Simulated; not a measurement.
# In5GaN6: one candidate of a structure search, part 2 of 4

Aim: relax a trial structure of In5GaN6 and see where it ends.

DFT PBE, scalar-relativistic, plane waves, PAW. The steps go on from the part before.

## Step 4: A loose first relaxation

File input.yaml:

```yaml
crystal:
  lattice:
    - [3.65876661, 0.0, 0.0]
    - [0.0, 3.65876661, 0.0]
    - [0.0, 0.0, 15.52283207]
  atoms:
    - { symbol: In, position: [0.0, 0.0, 0.16666667] }
    - { symbol: In, position: [0.5, 0.5, 0.33333333] }
    - { symbol: In, position: [0.5, 0.5, 0.66666667] }
    - { symbol: In, position: [0.0, 0.0, 0.83333333] }
    - { symbol: In, position: [0.5, 0.5, 0.0] }
    - { symbol: Ga, position: [0.0, 0.0, 0.5] }
    - { symbol: "N", position: [0.0, 0.0, 0.0] }
    - { symbol: "N", position: [0.5, 0.5, 0.16666667] }
    - { symbol: "N", position: [0.0, 0.0, 0.33333333] }
    - { symbol: "N", position: [0.5, 0.5, 0.5] }
    - { symbol: "N", position: [0.0, 0.0, 0.66666667] }
    - { symbol: "N", position: [0.5, 0.5, 0.83333333] }
basis:
  ecutwfc: 420
kpoints:
  mp_grid: { grid: [6, 6, 1] }
hamiltonian:
  xc: pbe
scf:
  occupations: { method: gaussian, width: 0.1 }
  lower_state_search: "off"
output:
  forces: true
  stress: true
  eigenvalues: true
relax:
  adjacent_minimum: "off"
  f_tol: 0.04
  max_steps: 70
  cell: { stress_tol: 0.4 }
```

Command:

```console
$ dft run input.yaml --threads 1 --pin off --max-ram 2560MiB --backend cpu --events-out ev --progress --plain --runs-dir out
```

Standard output:

```text
Warning: RAYON_NUM_THREADS=1 ignored (pool sized by the plan → 1); use --threads N
Engine: dft, x86_64-unknown-linux-gnu
Pseudopotentials: kind: paw
Pseudopotential: In, paw, valence charge 13, recommended cutoff 420 eV (normal), In.paw
Pseudopotential: Ga, paw, valence charge 13, recommended cutoff 420 eV (normal), Ga.paw
Pseudopotential: N, paw, valence charge 5, recommended cutoff 420 eV (normal), N.paw
Functional definition: PBE
  parameter kappa = 0.804
  parameter beta = 0.06672455060314922
  exchange = pbe_x(kappa = kappa, mu = beta*pi^2/3)
  correlation = pbe_c(beta = beta)
Crystal: 12 atoms, lattice volume = 207.798 Å³
Basis set: ecut = 420 eV, 4043 PW (Γ), exchange–correlation on 50×50×216 points (8 copies of the dense FFT grid, shifted against one another)
Bands: 66, of which v1, the nominal top of the filled ones, is band 54 counted from 1 (53 counted from 0)
Symmetry: 16 space group operations
Space group: P4/mmm (ITA 123), of the structure as read, at distance tolerance 5.9e-5 Å
k-points: 10 of 36
Non-local potential: In, projectors of the file, l = 0: 2, l = 1: 2, l = 2: 2, l = 3: 2
Non-local potential: Ga, projectors of the file, l = 0: 2, l = 1: 2, l = 2: 3, l = 3: 1
Non-local potential: N, projectors of the file, l = 0: 2, l = 1: 2, l = 2: 1
PAW form: soft (Blöchl's): semilocal exchange-correlation on the pseudo side does not see the compensation charge
PAW one-centre angular grid: In, 590 points (default); XC on 64 Gauss nodes
PAW one-centre angular grid: Ga, 590 points (default); XC on 64 Gauss nodes
PAW one-centre angular grid: N, 110 points (default); XC on 64 Gauss nodes
Initial density: superposition of atomic densities (neutral atoms: chi_scale 0, normalization atom), corrected by the library's trained network
Initial wavefunctions: pseudopotential atomic-orbital guess
Functional: x = pbe(κ = 0.804, μ = 0.2195149727645171), c = pbe(β = 0.06672455060314922)
SCF iter   1: F=—  HF=-34066.678087 eV  |F-HF|=—  |Δ(HF+E_count)|=         —  Δρ=3.40e-3  dr2=1.44e-1  ethr=1.77e-3  ⟨swp⟩=8.4  Hψ=2519  notcnv=0  defer=4
preconditioner: auto → Kerker (q_TF=auto, 2.446 Å⁻¹)  [metal: Δε(μ)=0.090 eV  Ē_g=13.539 eV  σ=0.100 eV  W_gap=0.45  n_scr=52 (ndim 8)  ℏωp=26.8 eV  f_vac=0.000  D(μ)=5.25/eV (n_scr^D=38)]
SCF iter   2: F=—  HF=-34066.666735 eV  |F-HF|=—  |Δ(HF+E_count)|=   1.14e-2  Δρ=1.73e-3  dr2=6.53e-2  ethr=1.34e-4  ⟨swp⟩=1.0  Hψ=760  notcnv=0  defer=5
SCF iter   3: F=—  HF=-34066.663924 eV  |F-HF|=—  |Δ(HF+E_count)|=   2.81e-3  Δρ=5.12e-4  dr2=9.75e-3  ethr=6.04e-5  ⟨swp⟩=1.0  Hψ=599  notcnv=0  defer=5
SCF iter   4: F=—  HF=-34066.663338 eV  |F-HF|=—  |Δ(HF+E_count)|=   5.86e-4  Δρ=2.73e-4  dr2=2.26e-3  ethr=9.03e-6  ⟨swp⟩=1.4  Hψ=609  notcnv=0  defer=5
SCF iter   5: F=—  HF=-34066.663225 eV  |F-HF|=—  |Δ(HF+E_count)|=   1.13e-4  Δρ=1.86e-4  dr2=3.30e-4  ethr=2.10e-6  ⟨swp⟩=2.0  Hψ=650  notcnv=0  defer=5
SCF iter   6: F=—  HF=-34066.663171 eV  |F-HF|=—  |Δ(HF+E_count)|=   5.38e-5  Δρ=9.76e-5  dr2=9.57e-5  ethr=3.06e-7  ⟨swp⟩=2.0  Hψ=744  notcnv=0  defer=5
SCF iter   7: F=—  HF=-34066.663015 eV  |F-HF|=—  |Δ(HF+E_count)|=   1.56e-4  Δρ=3.08e-5  dr2=4.19e-6  ethr=8.86e-8  ⟨swp⟩=2.5  Hψ=1044  notcnv=0  defer=5
SCF iter   8: F=—  HF=-34066.663015 eV  |F-HF|=—  |Δ(HF+E_count)|=   2.48e-7  Δρ=7.94e-6  dr2=4.55e-7  ethr=3.88e-9  ⟨swp⟩=2.9  Hψ=1220  notcnv=0  defer=5
SCF iter   9: F=-34066.663015 eV  HF=-34066.663015 eV  |F-HF|=1.90e-8  |Δ(HF+E_count)|=   3.31e-8  Δρ=2.29e-6  dr2=3.18e-8  ethr=9.26e-11  ⟨swp⟩=12.1  Hψ=2685  notcnv=0
SCF 1 converged in 9 iterations: F = -34066.663015 eV  dr2 = 3.18e-8
relax step   1: F+E_penalty+E_count = -34066.66301465 eV  Δ(F+E_penalty+E_count) = +0.000e0 eV  max|allowed force component| = 2.552e-1 eV/Å  Δτ_max = 0.0000 Å  P = -22.891 GPa  Ω = 207.798 Å³  (9 SCF iters, dr2 threshold 1.00e-7 eV, accepted)
Crystal: 12 atoms, lattice volume = 179.111 Å³
Basis set: ecut = 420 eV, 3445 PW (Γ), exchange–correlation on 50×50×216 points (8 copies of the dense FFT grid, shifted against one another)
Initial density: handed on by an earlier stage of this run
Initial wavefunctions: those handed on with the density
iter 1 solved again at ethr=7.55e-4 eV; its pass at ethr=3.10e-3 eV (dr2=8.15e-1 eV) is discarded
SCF iter   1: F=—  HF=-34070.618853 eV  |F-HF|=—  |Δ(HF+E_count)|=         —  Δρ=1.82e-2  dr2=8.09e-1  ethr=7.55e-4  ⟨swp⟩=1.9  Hψ=3048  notcnv=0
preconditioner: auto → Resta (q_TF=auto, 2.508 Å⁻¹)  ε∞=5.1  [insulator: Δε(μ)=0.123 eV  Ē_g=14.296 eV  σ=0.100 eV  W_gap=0.59  n_scr=46 (ndim 8)  ℏωp=28.8 eV  f_vac=0.000  D(μ)=3.58/eV (n_scr^D=20)  ε∞_Penn≈5.1]
SCF iter   2: F=—  HF=-34070.481921 eV  |F-HF|=—  |Δ(HF+E_count)|=   1.37e-1  Δρ=7.72e-3  dr2=1.57e-1  ethr=7.49e-4  ⟨swp⟩=2.4  Hψ=885  notcnv=0
SCF iter   3: F=—  HF=-34070.452909 eV  |F-HF|=—  |Δ(HF+E_count)|=   2.90e-2  Δρ=1.55e-3  dr2=4.50e-3  ethr=1.46e-4  ⟨swp⟩=2.0  Hψ=827  notcnv=0
SCF iter   4: F=—  HF=-34070.452991 eV  |F-HF|=—  |Δ(HF+E_count)|=   8.17e-5  Δρ=2.84e-4  dr2=3.91e-4  ethr=4.16e-6  ⟨swp⟩=2.2  Hψ=1065  notcnv=0  defer=2
SCF iter   5: F=—  HF=-34070.452897 eV  |F-HF|=—  |Δ(HF+E_count)|=   9.35e-5  Δρ=9.37e-5  dr2=1.67e-5  ethr=3.62e-7  ⟨swp⟩=2.0  Hψ=928  notcnv=0  defer=2
SCF iter   6: F=—  HF=-34070.452900 eV  |F-HF|=—  |Δ(HF+E_count)|=   2.37e-6  Δρ=5.55e-5  dr2=3.59e-6  ethr=1.11e-9  ⟨swp⟩=11.7  Hψ=3378  notcnv=0
SCF iter   7: F=-34070.452900 eV  HF=-34070.452901 eV  |F-HF|=6.29e-8  |Δ(HF+E_count)|=   7.29e-7  Δρ=2.38e-5  dr2=6.81e-7  ethr=1.11e-9  ⟨swp⟩=5.1  Hψ=2631  notcnv=0
the search or the solves at the SCF's close seem to have found levels that the self-consistency loop had missed (the run counts 1). By its estimate they hold under 1e-12 electrons; where the run keeps them, the occupations were computed again with them
SCF 2 converged in 7 iterations: F = -34070.452900 eV  dr2 = 6.81e-7
relax step   2: F+E_penalty+E_count = -34070.45290045 eV  Δ(F+E_penalty+E_count) = -3.790e0 eV  max|allowed force component| = 3.469e-1 eV/Å  Δτ_max = 0.0155 Å  P = -17.331 GPa  Ω = 179.111 Å³  energy of the carried Pulay correction = +5.790e-2 eV  (7 SCF iters, dr2 threshold 1.20e-6 eV, accepted)
Crystal: 12 atoms, lattice volume = 153.100 Å³
Basis set: ecut = 420 eV, 3023 PW (Γ), exchange–correlation on 50×50×216 points (8 copies of the dense FFT grid, shifted against one another)
iter 1 solved again at ethr=1.04e-3 eV; its pass at ethr=3.10e-3 eV (dr2=1.12e0 eV) is discarded
SCF iter   1: F=—  HF=-34072.638493 eV  |F-HF|=—  |Δ(HF+E_count)|=         —  Δρ=2.51e-2  dr2=1.12e0  ethr=1.04e-3  ⟨swp⟩=1.7  Hψ=3266  notcnv=0
preconditioner: auto → Resta (q_TF=auto, 2.574 Å⁻¹)  ε∞=5.2  [insulator: Δε(μ)=0.244 eV  Ē_g=15.277 eV  σ=0.100 eV  W_gap=0.79  n_scr=38 (ndim 8)  ℏωp=31.2 eV  f_vac=0.000  D(μ)=1.40/eV (n_scr^D=4)  ε∞_Penn≈5.2]
SCF iter   2: F=—  HF=-34072.404044 eV  |F-HF|=—  |Δ(HF+E_count)|=   2.34e-1  Δρ=1.02e-2  dr2=2.05e-1  ethr=1.03e-3  ⟨swp⟩=2.0  Hψ=921  notcnv=0
SCF iter   3: F=—  HF=-34072.360462 eV  |F-HF|=—  |Δ(HF+E_count)|=   4.36e-2  Δρ=2.13e-3  dr2=4.63e-3  ethr=1.90e-4  ⟨swp⟩=2.0  Hψ=943  notcnv=0
SCF iter   4: F=—  HF=-34072.360653 eV  |F-HF|=—  |Δ(HF+E_count)|=   1.91e-4  Δρ=3.66e-4  dr2=1.98e-4  ethr=4.29e-6  ⟨swp⟩=2.6  Hψ=1176  notcnv=0
SCF iter   5: F=—  HF=-34072.360502 eV  |F-HF|=—  |Δ(HF+E_count)|=   1.51e-4  Δρ=1.69e-4  dr2=3.66e-5  ethr=1.83e-7  ⟨swp⟩=2.0  Hψ=1175  notcnv=0
SCF iter   6: F=—  HF=-34072.360473 eV  |F-HF|=—  |Δ(HF+E_count)|=   2.86e-5  Δρ=4.55e-5  dr2=3.21e-6  ethr=3.39e-8  ⟨swp⟩=2.0  Hψ=1147  notcnv=0
SCF iter   7: F=-34072.360475 eV  HF=-34072.360475 eV  |F-HF|=4.79e-8  |Δ(HF+E_count)|=   1.37e-6  Δρ=1.31e-5  dr2=2.56e-7  ethr=1.11e-9  ⟨swp⟩=8.6  Hψ=2823  notcnv=0
SCF 3 converged in 7 iterations: F = -34072.360475 eV  dr2 = 2.56e-7
relax step   3: F+E_penalty+E_count = -34072.36047481 eV  Δ(F+E_penalty+E_count) = -1.908e0 eV  max|allowed force component| = 5.028e-1 eV/Å  Δτ_max = 0.0592 Å  P = -1.717 GPa  Ω = 153.100 Å³  energy of the carried Pulay correction = +1.184e-1 eV  (7 SCF iters, dr2 threshold 1.20e-6 eV, accepted)
[... 12 lines left out ...]
relax step   4: F+E_penalty+E_count = -34072.45682609 eV  Δ(F+E_penalty+E_count) = -9.635e-2 eV  max|allowed force component| = 1.269e-1 eV/Å  Δτ_max = 0.1415 Å  P = +1.960 GPa  Ω = 149.621 Å³  energy of the carried Pulay correction = +1.272e-1 eV  (7 SCF iters, dr2 threshold 1.20e-6 eV, accepted)
[... 11 lines left out ...]
relax step   5: F+E_penalty+E_count = -34072.46527167 eV  Δ(F+E_penalty+E_count) = -8.446e-3 eV  max|allowed force component| = 4.748e-2 eV/Å  Δτ_max = 0.0190 Å  P = -0.135 GPa  Ω = 151.554 Å³  energy of the carried Pulay correction = +1.223e-1 eV  (6 SCF iters, dr2 threshold 1.20e-6 eV, accepted)
[... 11 lines left out ...]
relax step   6: F+E_penalty+E_count = -34072.46600500 eV  Δ(F+E_penalty+E_count) = -7.333e-4 eV  max|allowed force component| = 1.139e-2 eV/Å  Δτ_max = 0.0069 Å  P = -0.011 GPa  Ω = 151.450 Å³  energy of the carried Pulay correction = +1.225e-1 eV  (6 SCF iters, dr2 threshold 1.41e-7 eV, accepted)
Basis set: ecut = 420 eV, 2975 PW (Γ), exchange–correlation on 48×48×192 points (8 copies of the dense FFT grid, shifted against one another)
Initial wavefunctions: pseudopotential atomic-orbital guess (no wavefunctions were taken with the density)
iter 1 solved again at ethr=8.72e-8 eV; its pass at ethr=3.10e-3 eV (dr2=9.42e-5 eV) is discarded
SCF iter   1: F=—  HF=-34072.424771 eV  |F-HF|=—  |Δ(HF+E_count)|=         —  Δρ=6.68e-4  dr2=1.05e-4  ethr=8.72e-8  ⟨swp⟩=4.1  Hψ=4595  notcnv=0
preconditioner: auto → Resta (q_TF=auto, 2.579 Å⁻¹)  ε∞=5.2  [insulator: Δε(μ)=0.454 eV  Ē_g=15.358 eV  σ=0.100 eV  W_gap=0.59  n_scr=38 (ndim 8)  ℏωp=31.4 eV  f_vac=0.000  D(μ)=2.25/eV (n_scr^D=6)  ε∞_Penn≈5.2]
SCF iter   2: F=—  HF=-34072.424925 eV  |F-HF|=—  |Δ(HF+E_count)|=   1.55e-4  Δρ=3.69e-4  dr2=4.01e-5  ethr=8.72e-8  ⟨swp⟩=2.0  Hψ=1183  notcnv=0
SCF iter   3: F=—  HF=-34072.425127 eV  |F-HF|=—  |Δ(HF+E_count)|=   2.01e-4  Δρ=7.41e-5  dr2=1.89e-6  ethr=3.71e-8  ⟨swp⟩=2.0  Hψ=1185  notcnv=0
SCF iter   4: F=—  HF=-34072.425129 eV  |F-HF|=—  |Δ(HF+E_count)|=   2.40e-6  Δρ=2.03e-5  dr2=3.55e-7  ethr=1.75e-9  ⟨swp⟩=2.1  Hψ=1197  notcnv=0
SCF iter   5: F=—  HF=-34072.425129 eV  |F-HF|=—  |Δ(HF+E_count)|=   3.94e-8  Δρ=3.46e-6  dr2=1.08e-8  ethr=3.29e-10  ⟨swp⟩=2.0  Hψ=1162  notcnv=0
SCF iter   6: F=-34072.425129 eV  HF=-34072.425129 eV  |F-HF|=2.18e-11  |Δ(HF+E_count)|=   1.79e-8  Δρ=7.77e-7  dr2=4.13e-10  ethr=7.11e-12  ⟨swp⟩=6.8  Hψ=2516  notcnv=0
SCF 7 converged in 6 iterations: F = -34072.425129 eV  dr2 = 4.13e-10
relax step   7: F+E_penalty+E_count = -34072.42512890 eV  Δ(F+E_penalty+E_count) = +4.088e-2 eV  max|allowed force component| = 1.211e-2 eV/Å  Δτ_max = 0.0000 Å  P = -0.342 GPa  Ω = 151.450 Å³  stress off target by 3.87e-1 GPa  SCF on the basis re-selected at this cell (its energy is not comparable with the rows above)  (6 SCF iters)
basis re-selected at this cell: Δ(F+E_penalty+E_count) = +4.088e-2 eV, ΔP = -0.331 GPa vs the last step (what re-selecting the basis moved, of the pressure what is left beyond the Pulay correction that the steps carried, after the strain that the cell walked since its last selection, with what the two solves' SCF thresholds leave and, on support functions, any second-order correction that the steps lacked; it is no measure of the basis error at this ecutwfc). The dense FFT grid was sized anew with the basis: this SCF ran on 24×24×96 points, the steps before it on 25×25×108, so part of this shift can come from that change (see relax.cell in the input reference). This SCF's stress stands 3.87e-1 GPa from its target on what of the cell is left free (relax.cell.stress_tol is 4.00e-1 GPa) and its largest allowed force component is 1.21e-2 eV/Å (relax.f_tol is 4.00e-2 eV/Å): within both
SCF converged after 6 iterations
Free energy (F): -34072.425129 eV
Harris-Foulkes:  -34072.425129 eV  (|F-HF|=2.18e-11)
Internal energy: -34072.413883 eV  (E = F + TS)
E sigma→0 (E₀):  -34072.419506 eV
Entropy (-TS):   -0.011246 eV (-0.937 meV/atom)
Fermi energy:    12.348574 eV
--- Per-component energies (eV) ---
  E_band       = 240.186784
  E_kinetic    = 2109.334386
  E_local      = -7005.203000  (includes V_loc(G=0)·N_el)
  E_nonlocal   = 2555.111140
  E_hartree    = 2834.401811
  E_xc         = -1498.258685
  E_vxc        = -1004.703504  (∫ρ·V_xc dr)
  E_paw        = -23552.447792  (= ΣΔE_a)
  E_vpaw       = -2083.156428  (= ΣTr[D̂ρ^β])
  E_aug_tail   = 0.000495  (compensation charges beyond the density's cutoff)
  E_ewald      = -9515.352238
  E_smearing   = -0.011246  (= −TS)
  E_closure    = 0.000000  (closes the sum)
  Σ components = -34072.425129   (vs F -34072.425129, Δ=0.00e0)
--- Forces (eV/Å), atoms counted from 1 ---
  atom   1  In     0.00000000     0.00000000    -0.00575728
  atom   2  In     0.00000000     0.00000000     0.00430483
  atom   3  In     0.00000000     0.00000000    -0.00430483
  atom   4  In     0.00000000     0.00000000     0.00575728
  atom   5  In     0.00000000    -0.00000000     0.00000000
  atom   6  Ga    -0.00000000     0.00000000     0.00000000
  atom   7  N     -0.00000000    -0.00000000     0.00000000
  atom   8  N     -0.00000000     0.00000000     0.01211266
  atom   9  N      0.00000000     0.00000000    -0.00323748
  atom  10  N      0.00000000     0.00000000     0.00000000
  atom  11  N      0.00000000     0.00000000     0.00323748
  atom  12  N     -0.00000000     0.00000000    -0.01211266
  max |Σ_I F_I| component: 1.29e-26 eV/Å
--- Stress (GPa, compression-positive) ---
       -0.319247       0.000000       0.000000
        0.000000      -0.319247       0.000000
        0.000000       0.000000      -0.386993
  P = ⅓ Tr σ = -0.3418 GPa (-3.418 kbar)
--- Band table (eV; the first three rows and the last of 10) ---
  k-point 0: bands = ["-3.2067", "-3.1540", "-2.9734", "-2.8892", "-2.7255", "-2.5906", "-1.8184", "-1.7727", "-1.7168", "-1.7019", "-1.6945", "-1.6945", "-1.6144", "-1.5489", "-1.5183", "-1.5183", "-1.4238", "-1.4238", "-1.3972", "-1.3878", "-1.3601", "-1.3552", "-1.3256", "-1.2532", "-1.2532", "-1.2503", "-1.2250", "-1.0493", "-1.0493", "-1.0162", "-1.0129", "-1.0122", "-1.0122", "0.1159", "0.2534", "1.8413", "6.6064", "7.4733", "7.9959", "9.2376", "9.3504", "9.7148", "9.7148", "10.1896", "10.1896", "10.2104", "10.2104", "11.0054", "11.0054", "11.1139", "11.1139", "11.4256", "11.7660", "11.7660", "12.0220", "12.7862", "14.3551", "14.5365", "15.1112", "15.3628", "19.9429", "19.9682", "20.2722", "20.4605", "20.7490", "21.5480"]
  k-point 1: bands = ["-3.0465", "-2.9058", "-2.7777", "-2.6893", "-2.4668", "-2.4017", "-1.7998", "-1.7274", "-1.7154", "-1.7109", "-1.6950", "-1.6692", "-1.5829", "-1.5747", "-1.5547", "-1.5141", "-1.4757", "-1.4670", "-1.4125", "-1.4029", "-1.3633", "-1.3450", "-1.3200", "-1.3191", "-1.3043", "-1.2416", "-1.2325", "-1.1063", "-1.0861", "-1.0733", "-1.0720", "-1.0321", "-1.0150", "0.1076", "0.2513", "1.6577", "6.9513", "6.9727", "7.3470", "8.1874", "8.2027", "8.4814", "9.7371", "10.1168", "10.1171", "10.1684", "10.5509", "10.5953", "11.2490", "11.3230", "11.4073", "11.7084", "11.7117", "11.9602", "13.8097", "14.2145", "15.0693", "15.3273", "15.5503", "15.7370", "19.2314", "19.4110", "19.9644", "20.3049", "20.5831", "20.6305"]
  k-point 2: bands = ["-2.6713", "-2.3966", "-2.3066", "-2.2938", "-1.8903", "-1.8480", "-1.7760", "-1.7672", "-1.7184", "-1.7027", "-1.6495", "-1.6221", "-1.6051", "-1.5926", "-1.5904", "-1.5706", "-1.5415", "-1.5073", "-1.4874", "-1.4379", "-1.4322", "-1.3506", "-1.3502", "-1.2759", "-1.2696", "-1.2214", "-1.2114", "-1.1910", "-1.1674", "-1.1392", "-1.0592", "-1.0217", "-1.0210", "-0.0754", "0.0612", "1.0002", "5.9859", "6.1357", "6.6370", "6.7354", "7.1332", "8.0191", "8.0667", "10.4744", "10.5913", "10.7525", "11.0941", "11.4175", "11.4947", "11.9618", "11.9892", "11.9984", "12.1135", "12.2791", "15.4603", "15.5232", "15.7061", "16.3204", "16.5083", "16.7984", "17.9837", "18.1226", "19.1209", "19.2827", "19.7710", "20.4150"]
  k-point 9: bands = ["-3.2418", "-3.1901", "-3.0868", "-2.9951", "-2.8785", "-2.5557", "-1.7773", "-1.7773", "-1.7259", "-1.7259", "-1.6462", "-1.6234", "-1.5980", "-1.5980", "-1.3789", "-1.3492", "-1.3416", "-1.3416", "-1.2636", "-1.2220", "-1.1606", "-1.1606", "-1.1598", "-1.1598", "-1.1514", "-1.1244", "-1.0694", "-1.0694", "-0.8576", "-0.8574", "1.0603", "1.6100", "1.6647", "1.7356", "1.7936", "1.8380", "6.6211", "6.6211", "7.3333", "7.3333", "7.3635", "7.3635", "8.1773", "8.7657", "8.7657", "8.7977", "8.8399", "8.8715", "8.9627", "8.9627", "9.6613", "9.7604", "9.9561", "9.9561", "12.3327", "12.9553", "14.9319", "15.2247", "15.5173", "15.7950", "19.8794", "19.8794", "19.9786", "19.9786", "20.3825", "20.3825"]
--- Relaxed structure (6 steps of the walk, 6 accepted, 1 SCFs on fresh bases) ---
  F+E_penalty+E_count = -34072.42512890 eV   max|allowed force component| = 1.211e-2 eV/Å   (the final SCF, on the basis selected at the relaxed cell)
  cell:  # Å, volume = 151.4499 Å³
    - [3.2979526601059663, 1.1896751814197845e-34, 0.0]
    - [1.1896751814197845e-34, 3.2979526601059663, 0.0]
    - [0.0, 0.0, 13.924521846420914]
  atoms:
    - { symbol: In, position: [9.748754353711275e-36, 1.2708025524522289e-36, 0.17100027335055498] }
    - { symbol: In, position: [0.49999999999999994, 0.49999999999999994, 0.34163988482656404] }
    - { symbol: In, position: [0.49999999999999994, 0.49999999999999994, 0.6583601151734358] }
    - { symbol: In, position: [1.3861158694945077e-35, 2.902913025379394e-36, 0.8289997266494448] }
    - { symbol: In, position: [0.49999999999999994, 0.49999999999999994, 1.932396096934152e-19] }
    - { symbol: Ga, position: [-4.982327790813024e-35, 2.4884597753644255e-36, 0.49999999999999994] }
    - { symbol: N, position: [9.578153829867904e-35, 8.820518295699714e-37, 1.932396096934152e-19] }
    - { symbol: N, position: [0.49999999999999994, 0.49999999999999994, 0.1708467624124523] }
    - { symbol: N, position: [-2.1059740434707655e-35, 4.370768285849077e-37, 0.34582963719636306] }
    - { symbol: N, position: [0.49999999999999994, 0.49999999999999994, 0.49999999999999994] }
    - { symbol: N, position: [-2.1881418098981522e-35, -3.252842222904953e-36, 0.6541703628036368] }
    - { symbol: N, position: [0.49999999999999994, 0.49999999999999994, 0.8291532375875476] }
```

It took 1.9 min on 1 thread of Intel Xeon at 2.50GHz (Skylake/Cascade Lake), shared host; peak memory 0.54 GiB.

The steps of the relaxation:

| step | E - E(step 1) (eV/cell) | largest force component (eV/Å) | pressure (GPa) | volume (Å³) |
| --- | --- | --- | --- | --- |
| 1 | 0.0000 | 0.2552 | -22.89 | 207.80 |
| 2 | -3.7899 | 0.3469 | -17.33 | 179.11 |
| 3 | -5.6975 | 0.5028 | -1.72 | 153.10 |
| 4 | -5.7938 | 0.1269 | 1.96 | 149.62 |
| 5 | -5.8023 | 0.0475 | -0.13 | 151.55 |
| 6 | -5.8030 | 0.0114 | -0.01 | 151.45 |
| 7 | -5.7621 | 0.0121 | -0.34 | 151.45 |

Step 1 is the start. Step 7 repeats the geometry before it on a plane-wave basis chosen anew for that cell, so its energy need not be comparable with the rows above.

|  | before | after | change |
| --- | --- | --- | --- |
| a (Å) | 3.659 | 3.298 | -9.9 % |
| b (Å) | 3.659 | 3.298 | -9.9 % |
| c (Å) | 15.523 | 13.925 | -10.3 % |
| volume (Å³/atom) | 17.32 | 12.62 | -27.1 % |
| shortest distance (Å) | 2.587 | 2.147 | -17.0 % |
| space group (0.01 Å) | P4/mmm | P4/mmm | same |

The run keeps the 16 symmetry operations of the start, so it could not have lowered the symmetry.

[end of part 2 of 4]
